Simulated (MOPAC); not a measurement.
# PM6-D3H4 (COSMO ε = 3, solvent radius 0.5 angstrom, surface segments 252) run of GeH2Br (SMILES [GeH2][Br])

Aim: the vertical electron affinity of GeH2Br at PM6-D3H4 (COSMO ε = 3, solvent radius 0.5 angstrom, surface segments 252), from 2 runs. 

The calculation is run with MOPAC 23.2.5.

6 further runs of the same task are left out: 1 that didn't finish, 5 set aside as unsound or not needed.

**1. The system as given**

GeH2Br has 4 atoms, charge 0, and is taken as a doublet. As SMILES, `[GeH2][Br]`. The coordinates come from a PBE0-D4/def2-TZVP relaxation.

Bond lengths: Ge1–Br2 2.308 Å, Ge1–H3 1.546 Å, Ge1–H4 1.546 Å. Angles: Br2–Ge1–H3 107.1°, Br2–Ge1–H4 107.1°, H3–Ge1–H4 111.8°.

**2. Energy and gradient at PM6-D3H4 (COSMO ε = 3, solvent radius 0.5 angstrom, surface segments 252)**

File mol.xyz:

```xyz
4
BrGeH2 charge 0
Ge     0.070100    -0.433600    -0.287800
Br     1.030500     0.294100     1.680700
H     -1.452500    -0.535300    -0.040300
H      0.407400     0.614600    -1.372800
```

File brgeh2.mop:

```
PM6-D3H4 BONDS MULLIK RSOLV=0.5 UHF NSPA=252 GRADIENTS 1SCF EPS=3 DOUBLET THREADS=1 AUX(PRECISION=6)
BrGeH2 charge 0

Ge  0.07010 1 -0.43360 1 -0.28780 1
Br  1.03050 1  0.29410 1  1.68070 1
H  -1.45250 1 -0.53530 1 -0.04030 1
H   0.40740 1  0.61460 1 -1.37280 1
```

On the command line:

```bash
obabel mol.xyz -omop -xk "PM6-D3H4 BONDS MULLIK RSOLV=0.5 UHF NSPA=252 GRADIENTS 1SCF EPS=3 DOUBLET THREADS=1 AUX(PRECISION=6)" -O brgeh2.mop
mopac brgeh2.mop
```

brgeh2.out:

```text
MOPAC v23.2.5
PM6-D3H4 CALCULATION RESULTS
[...]
           Empirical Formula: H2 Ge Br  =     4 atoms
      MOLECULAR POINT GROUP   :   Cs
[...]
     SCF FIELD WAS ACHIEVED
[...]
          FINAL HEAT OF FORMATION =         23.59940 KCAL/MOL =      98.73991 KJ/MOL
          VAN DER WAALS AREA      =        104.88 SQUARE ANGSTROMS
          DIELECTRIC ENERGY       =         -0.07284 EV
          COSMO AREA              =        104.88 SQUARE ANGSTROMS
          COSMO VOLUME            =         91.64 CUBIC ANGSTROMS
          GRADIENT NORM           =         47.39057          =       23.69528 PER ATOM
          IONIZATION POTENTIAL    =          8.520473 EV
          ALPHA SOMO LUMO (EV)    =         -8.520 -1.378
          BETA  SOMO LUMO (EV)    =        -10.653 -2.484
          NO. OF ALPHA ELECTRONS  =          7
          NO. OF BETA  ELECTRONS  =          6
          MOLECULAR WEIGHT        =        154.5098         POINT GROUP:  Cs
[...]
                             CARTESIAN COORDINATES
   1   Ge        0.070100000    -0.433600000    -0.287800000
   2   Br        1.030500000     0.294100000     1.680700000
   3    H       -1.452500000    -0.535300000    -0.040300000
   4    H        0.407400000     0.614600000    -1.372800000
           Empirical Formula: H2 Ge Br  =     4 atoms
      MOLECULAR POINT GROUP   :   Cs
[...]
              NET ATOMIC CHARGES AND DIPOLE CONTRIBUTIONS
  ATOM NO.   TYPE          CHARGE      No. of ELECS.   s-Pop       p-Pop       d-Pop
    1         Ge          -0.017846        4.0178     1.32130     2.69654
    2         Br          -0.223894        7.2239     1.98066     5.23909     0.00414
    3          H           0.120864        0.8791     0.87914
    4          H           0.120876        0.8791     0.87912
 DIPOLE           X         Y         Z       TOTAL
 POINT-CHG.    -1.721    -0.233    -2.603     3.129
 HYBRID         0.135     0.627     0.730     0.972
 SUM           -1.586     0.394    -1.873     2.486
[...]
                    (S**2)  =    0.751734
[...]
 * JOB ENDED NORMALLY *
[...]
```

Run time: 0.04 s. Hardware: 1 thread of Arm Neoverse V2, shared host.

**3. The singlet anion**

mol.xyz: that of step 2 with these lines changed.

```diff
@@ -1,3 +1,3 @@
 4
-BrGeH2 charge 0
+BrGeH2 charge -1
 Ge     0.070100    -0.433600    -0.287800
```

File mol.mop:

```
PM6-D3H4 GRADIENTS CHARGE=-1 SINGLET NSPA=252 1SCF BONDS MULLIK EPS=3 RSOLV=0.5 AUX(PRECISION=6) T=10M THREADS=1
BrGeH2 charge -1

Ge  0.07010 1 -0.43360 1 -0.28780 1
Br  1.03050 1  0.29410 1  1.68070 1
H  -1.45250 1 -0.53530 1 -0.04030 1
H   0.40740 1  0.61460 1 -1.37280 1
```

On the command line:

```bash
obabel mol.xyz -omop -xk "PM6-D3H4 GRADIENTS CHARGE=-1 SINGLET NSPA=252 1SCF BONDS MULLIK EPS=3 RSOLV=0.5 AUX(PRECISION=6) T=10M THREADS=1" -O mol.mop
mopac mol.mop
```

mol.out, cut to the lines that bear on the results:

```text
MOPAC v23.2.5
PM6-D3H4 CALCULATION RESULTS
[...]
           Empirical Formula: H2 Ge Br  =     4 atoms
      MOLECULAR POINT GROUP   :   Cs
[...]
     SCF FIELD WAS ACHIEVED
[...]
          FINAL HEAT OF FORMATION =        -74.50229 KCAL/MOL =    -311.71757 KJ/MOL
          VAN DER WAALS AREA      =        104.88 SQUARE ANGSTROMS
          DIELECTRIC ENERGY       =         -1.71560 EV
          COSMO AREA              =        104.88 SQUARE ANGSTROMS
          COSMO VOLUME            =         91.64 CUBIC ANGSTROMS
          GRADIENT NORM           =         28.61448          =       14.30724 PER ATOM
          IONIZATION POTENTIAL    =          6.017883 EV
          HOMO LUMO ENERGIES (EV) =         -6.018  0.753
          NO. OF FILLED LEVELS    =          7
          MOLECULAR WEIGHT        =        154.5098         POINT GROUP:  Cs
[...]
                             CARTESIAN COORDINATES
   1   Ge        0.070100000    -0.433600000    -0.287800000
   2   Br        1.030500000     0.294100000     1.680700000
   3    H       -1.452500000    -0.535300000    -0.040300000
   4    H        0.407400000     0.614600000    -1.372800000
           Empirical Formula: H2 Ge Br  =     4 atoms
      MOLECULAR POINT GROUP   :   Cs
[...]
              NET ATOMIC CHARGES AND DIPOLE CONTRIBUTIONS
  ATOM NO.   TYPE          CHARGE      No. of ELECS.   s-Pop       p-Pop       d-Pop
    1         Ge          -1.130466        5.1305     1.37618     3.75428
    2         Br          -0.256005        7.2560     1.98216     5.26983     0.00401
    3          H           0.193230        0.8068     0.80677
    4          H           0.193241        0.8068     0.80676
 DIPOLE           X         Y         Z       TOTAL
 POINT-CHG.     0.067     1.821     1.666     2.469
 HYBRID        -0.401     1.762     0.961     2.046
 SUM           -0.334     3.583     2.627     4.455
[...]
 * JOB ENDED NORMALLY *
[...]
```

Run time: 0.04 s. Hardware: 1 thread of Arm Neoverse V2, shared host.

**4. What came out**

Level: PM6-D3H4 (COSMO ε = 3, solvent radius 0.5 angstrom, surface segments 252).

| quantity | value |
| --- | --- |
| doublet GeH2Br: dipole moment | 2.49 D |
| doublet GeH2Br: HOMO energy (over α and β) | -8.52 eV |
| doublet GeH2Br: LUMO energy (over α and β) | -2.48 eV |
| doublet GeH2Br: heat of formation at this unrelaxed shape | 23.6 kcal/mol |
| doublet GeH2Br: ⟨S²⟩ | 0.752 |
| doublet GeH2Br: largest force on an atom | 1.669 eV/Å |
| singlet anion: HOMO energy | -6.02 eV |
| singlet anion: LUMO energy | 0.75 eV |
| singlet anion: HOMO–LUMO gap | 6.77 eV |
| singlet anion: heat of formation at this unrelaxed shape | -74.5 kcal/mol |
| singlet anion: largest force on an atom | 0.797 eV/Å |
| vertical electron affinity (to the singlet anion) | 4.254 eV |

**Reading.** At fixed nuclei the extra electron is bound by 4.25 eV (410 kJ/mol). The largest force (doublet GeH2Br) is 1.67 eV/Å: the shape isn't a stationary point for this species at this level. A minimal valence basis can't be trusted even for the sign of an electron affinity.
